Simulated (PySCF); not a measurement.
# C3H11BN2O2: a tour of settings, part 3 of 3

PySCF 2.14.0. Atoms count from 0.

### 4 NMR shieldings: PBE00/pcSseg-1

What the job is given:

```
{"job": {"kind": "nmr", "xc": "PBE00", "basis": "pcSseg-1", "pop": true, "grid": 0, "scf": {"max_cycle": 53}}, "charge": 0, "multiplicity": 1}
N      0.961300    -1.123553     0.298959
C      1.605655     0.185361     0.355627
C      0.907559     1.036742    -0.695988
C     -0.591632     0.862285    -0.404015
N     -0.909888     1.640538     0.799691
B     -0.850718    -0.732345    -0.187573
O     -0.980660    -1.484576    -1.364341
O     -1.590154    -1.089417     0.943820
H      1.304735    -1.671900    -0.481978
H      1.045803    -1.643795     1.163839
H      1.397254     0.622129     1.332062
H      2.688705     0.121237     0.200687
H      1.209692     2.079694    -0.615903
H      1.131070     0.665026    -1.695778
H     -1.160864     1.216322    -1.274189
H     -1.583972     1.130393     1.357196
H     -1.316784     2.536564     0.555855
H     -1.369811    -2.349460    -1.234792
H     -1.907094    -1.991993     0.939361
```

With the program's defaults for keys left out, this is: PBE00/pcSseg-1.

The program printed:

```text
KeyError: "LibXCFunctional: name 'PBE00' not found."
```

Wall time 0.09 s (1 thread of Arm Neoverse N1, shared host).

**What went wrong.** No functional is called PBE00: the name is misspelt. The remedy is to type the name correctly.

### 5 Ultraviolet spectrum: wB97X/6-31++G**

The job, as its differences from that of step 4:

```diff
@@ -1,2 +1,2 @@
-{"job": {"kind": "nmr", "xc": "PBE00", "basis": "pcSseg-1", "pop": true, "grid": 0, "scf": {"max_cycle": 53}}, "charge": 0, "multiplicity": 1}
+{"job": {"kind": "uv", "xc": "wB97X", "basis": "6-31++G**", "nstates": 1, "ntriplets": 0, "tda": false, "scf": {"max_cycle": 55}}, "charge": -2, "multiplicity": 1}
 N      0.961300    -1.123553     0.298959
```

Method: TDDFT wB97X/6-31++G**, vertical, gas phase, core orbitals frozen in the response.

The program printed:

```text
final grid: 148328 points
cycle   1  E = -405.3046436491  dE =  1.697e+00  |g| = 1.047e+00  |ddm| = 9.575e+00
cycle   2  E = -405.2983936628  dE =  6.250e-03  |g| = 1.286e+00  |ddm| = 6.997e+01
cycle   3  E = -405.6264849447  dE = -3.281e-01  |g| = 8.024e-02  |ddm| = 1.199e+01
cycle   4  E = -405.6314616408  dE = -4.977e-03  |g| = 5.072e-02  |ddm| = 1.477e+01
cycle   5  E = -405.6328566695  dE = -1.395e-03  |g| = 1.896e-02  |ddm| = 7.509e+00
cycle   6  E = -405.6335187848  dE = -6.621e-04  |g| = 9.641e-03  |ddm| = 7.848e+00
cycle   7  E = -405.6337416719  dE = -2.229e-04  |g| = 4.930e-03  |ddm| = 4.719e+00
cycle   8  E = -405.6338213617  dE = -7.969e-05  |g| = 2.778e-03  |ddm| = 3.441e+00
cycle   9  E = -405.6338386250  dE = -1.726e-05  |g| = 1.236e-03  |ddm| = 1.772e+00
cycle  10  E = -405.6338417181  dE = -3.093e-06  |g| = 4.931e-04  |ddm| = 9.173e-01
cycle  11  E = -405.6338420971  dE = -3.790e-07  |g| = 1.438e-04  |ddm| = 4.171e-01
cycle  12  E = -405.6338421305  dE = -3.336e-08  |g| = 5.830e-05  |ddm| = 1.205e-01
cycle  13  E = -405.6338421429  dE = -1.245e-08  |g| = 2.971e-05  |ddm| = 6.919e-02
cycle  14  E = -405.6338421452  dE = -2.343e-09  |g| = 1.552e-05  |ddm| = 2.868e-02
cycle  15  E = -405.6338421458  dE = -5.384e-10  |g| = 8.690e-06  |ddm| = 1.290e-02
converged SCF energy = -405.6338421458

Static polarisability (au): isotropic 1943.026, principal 1458.891 2052.779 2317.409

Singlet excitations
state   eV       nm        f      main configurations
  1   0.5460   2270.8   0.26631   H->L 0.99
```

Wall time 81 s (1 thread of Arm Neoverse N1, shared host); peak memory 1 GiB.

The run ended normally, but its values are not to be used for the molecule: the charge was changed to -2, at the geometry of the original. Its HOMO lies at 3.30 eV, against -7.27 eV in step 2 (BHandHLYP/cc-pVDZ); above zero, the added electrons are held by the basis alone.

### 6 Ultraviolet spectrum: OPBE/def2-SVPD

The job, as its differences from that of step 5:

```diff
@@ -1,2 +1,2 @@
-{"job": {"kind": "uv", "xc": "wB97X", "basis": "6-31++G**", "nstates": 1, "ntriplets": 0, "tda": false, "scf": {"max_cycle": 55}}, "charge": -2, "multiplicity": 1}
+{"job": {"kind": "uv", "xc": "OPBE", "basis": "def2-SVPD", "nstates": 12, "ntriplets": 2, "tda": false}, "charge": 0, "multiplicity": 1}
 N      0.961300    -1.123553     0.298959
```

With the program's defaults for keys left out, this is: TDDFT OPBE/def2-SVPD, vertical, gas phase, core orbitals frozen in the response.

The program printed:

```text
coarse grid: 15464 points
cycle   1  E = -405.1005046399  dE =  8.143e-01  |g| = 1.069e+00  |ddm| = 7.865e+00
cycle   2  E = -404.1924268580  dE =  9.081e-01  |g| = 2.271e+00  |ddm| = 1.500e+01
cycle   3  E = -405.3469778805  dE = -1.155e+00  |g| = 1.257e-01  |ddm| = 1.319e+01
cycle   4  E = -405.3476587743  dE = -6.809e-04  |g| = 1.187e-01  |ddm| = 7.188e-01
cycle   5  E = -405.3509500448  dE = -3.291e-03  |g| = 2.236e-02  |ddm| = 3.522e-01
cycle   6  E = -405.3510492578  dE = -9.921e-05  |g| = 8.408e-03  |ddm| = 7.170e-02
cycle   7  E = -405.3510637037  dE = -1.445e-05  |g| = 2.374e-03  |ddm| = 2.345e-02
cycle   8  E = -405.3510647250  dE = -1.021e-06  |g| = 1.016e-03  |ddm| = 5.899e-03
final grid: 148328 points
cycle   9  E = -405.3961699006  dE = -9.199e-05  |g| = 2.581e-02  |ddm| = 5.675e-01
cycle  10  E = -405.3958647972  dE =  3.051e-04  |g| = 4.695e-02  |ddm| = 9.895e-02
cycle  11  E = -405.3962996234  dE = -4.348e-04  |g| = 2.614e-03  |ddm| = 6.275e-02
cycle  12  E = -405.3963012021  dE = -1.579e-06  |g| = 7.120e-04  |ddm| = 5.585e-03
cycle  13  E = -405.3963013015  dE = -9.938e-08  |g| = 2.112e-04  |ddm| = 1.663e-03
cycle  14  E = -405.3963013106  dE = -9.060e-09  |g| = 6.907e-05  |ddm| = 5.001e-04
cycle  15  E = -405.3963013115  dE = -9.321e-10  |g| = 2.503e-05  |ddm| = 2.071e-04
converged SCF energy = -405.3963013115

Static polarisability (au): isotropic 78.164, principal 71.983 79.537 82.973

Singlet excitations
state   eV       nm        f      main configurations
  1   4.0275    307.8   0.00220   H->L 1.00
  2   4.9284    251.6   0.00207   H->L+1 1.00
  3   5.1256    241.9   0.02773   H-1->L 1.00
  4   5.4610    227.0   0.01037   H->L+2 0.97
  5   5.5478    223.5   0.01181   H->L+3 0.97
  6   5.9068    209.9   0.00272   H-2->L 1.00
  7   5.9880    207.1   0.00078   H->L+4 0.99
  8   6.0014    206.6   0.00247   H-1->L+1 0.99
  9   6.1222    202.5   0.00100   H->L+5 1.00
 10   6.2580    198.1   0.01747   H-3->L 0.99
 11   6.3643    194.8   0.00341   H->L+6 0.99
 12   6.5212    190.1   0.00276   H-1->L+2 0.96

Triplet excitations (Tamm-Dancoff, eV): 4.0091 4.8958
```

Run time: 1.7 min. Hardware: 1 thread of Arm Neoverse N1, shared host; peak memory 0.86 GiB.

The orbitals next to the gap, with their largest atomic shares:

| orbital | eV | atoms |
| --- | --- | --- |
| HOMO−3 | -6.93 | C3 18 %, O7 14 %, B5 14 % |
| HOMO−2 | -6.59 | O6 46 %, O7 39 %, B5 5 % |
| HOMO−1 | -5.78 | N0 24 %, C3 16 %, O6 15 % |
| HOMO | -4.74 | N4 62 %, C3 11 %, C2 6 % |
| LUMO | -0.72 | B5 27 %, O7 15 %, O6 13 % |
| LUMO+1 | 0.17 | C1 14 %, H11 13 %, H9 12 % |
| LUMO+2 | 0.70 | O6 16 %, H9 14 %, O7 14 % |

With each of the 12 states as a Gaussian band of 0.4 eV half-width at 1/e, the curve within the window shown has maxima at 307 nm (ε 90), 235 nm (ε 1,700), 200 nm (ε 1,100) L/(mol cm). Beyond the last state computed it falls off for lack of states. The curve at chosen wavelengths:

(nm, ε (L/mol/cm)): (182, 203), (189, 641), (196, 1055), (203, 1097), (211, 1000), (218, 1146), (225, 1431), (232, 1641), (239, 1639), (246, 1397), (254, 952), (261, 576), (268, 308), (275, 158), (282, 94), (289, 79), (297, 84), (304, 90), (311, 89), (318, 81), (325, 68), (332, 53), (340, 36), (347, 25), (354, 16), (361, 10)

Further results of this job:

| property | computed |
| --- | --- |
| dipole moment (D) | 3.17 |
| polarisability (Å³) | 11.58 |
| HOMO–LUMO gap (eV) | 4.02 |
| −ε(HOMO) (eV) | 4.74 |

### 7 Outcome

This closing draws on all 3 parts.

| quantity | value |
| --- | --- |
| 13C shifts against TMS (BHandHLYP/cc-pVDZ) | 41.5, 40.0, 39.5 ppm |
| 1H shifts against TMS (BHandHLYP/cc-pVDZ, means over atoms taken as alike) | 3.38, 2.63, 2.15, 1.48, 1.34, 1.30, 0.83, 0.40 ppm |
| 15N shifts against NH3 (BHandHLYP/cc-pVDZ) | 72.9, 28.1 ppm |
| 17O shifts against H2O (BHandHLYP/cc-pVDZ, means over atoms taken as alike) | 69.9 ppm |
| shieldings of B (BHandHLYP/cc-pVDZ) | B5 102.5 ppm |
| potential on the surface of density 0.002 e/bohr³, 1st and 99th percentile | -1.87 V and 2.21 V |
| largest coupling of the table (KT3/ANO-RCC-VDZP) | 1J(C,B) C3–B5, 138.8 Hz |
| lowest singlet (OPBE/def2-SVPD) | 4.03 eV (308 nm), f = 0.002 |
| brightest single state of those computed | state 3, 5.13 eV, f = 0.028 |
| lowest triplet | 4.01 eV |
| property runs in this session | 5, of which 1 failed and 1 gave unsound results |

In words: Single values in the summary come from the first sound run of each kind (BHandHLYP/cc-pVDZ; KT3/ANO-RCC-VDZP; OPBE/def2-SVPD), which need not be the best level. At BHandHLYP/cc-pVDZ: The widest tensor belongs to N4: span 69 ppm, with a paramagnetic part of -61 ppm. In the run at KT3/ANO-RCC-VDZP, the largest coupling of the table is C3–B5, 138.8 Hz, of which the Fermi-contact term gives 138.9 Hz. Couplings across rotatable bonds belong to this one conformer; where others are populated, the observed values are averages. The first singlet state (HOMO→LUMO 1.00) lies at 4.03 eV and is weak; of the 12 states computed, the strongest absorption comes from state 3 at 5.13 eV. The lowest triplet lies 0.02 eV below the lowest singlet (triplets in Tamm-Dancoff, singlets in full TDDFT). At OPBE/def2-SVPD, states above −ε(HOMO) (4.74 eV) lie where TDDFT describes them poorly and they hang on the basis; the brightest is among them. The lowest singlet moves an electron between orbitals on different atoms, a charge-transfer state, which OPBE without long-range exact exchange places too low; its energy and rank are unsure. Couplings from bases without tight functions are rough.
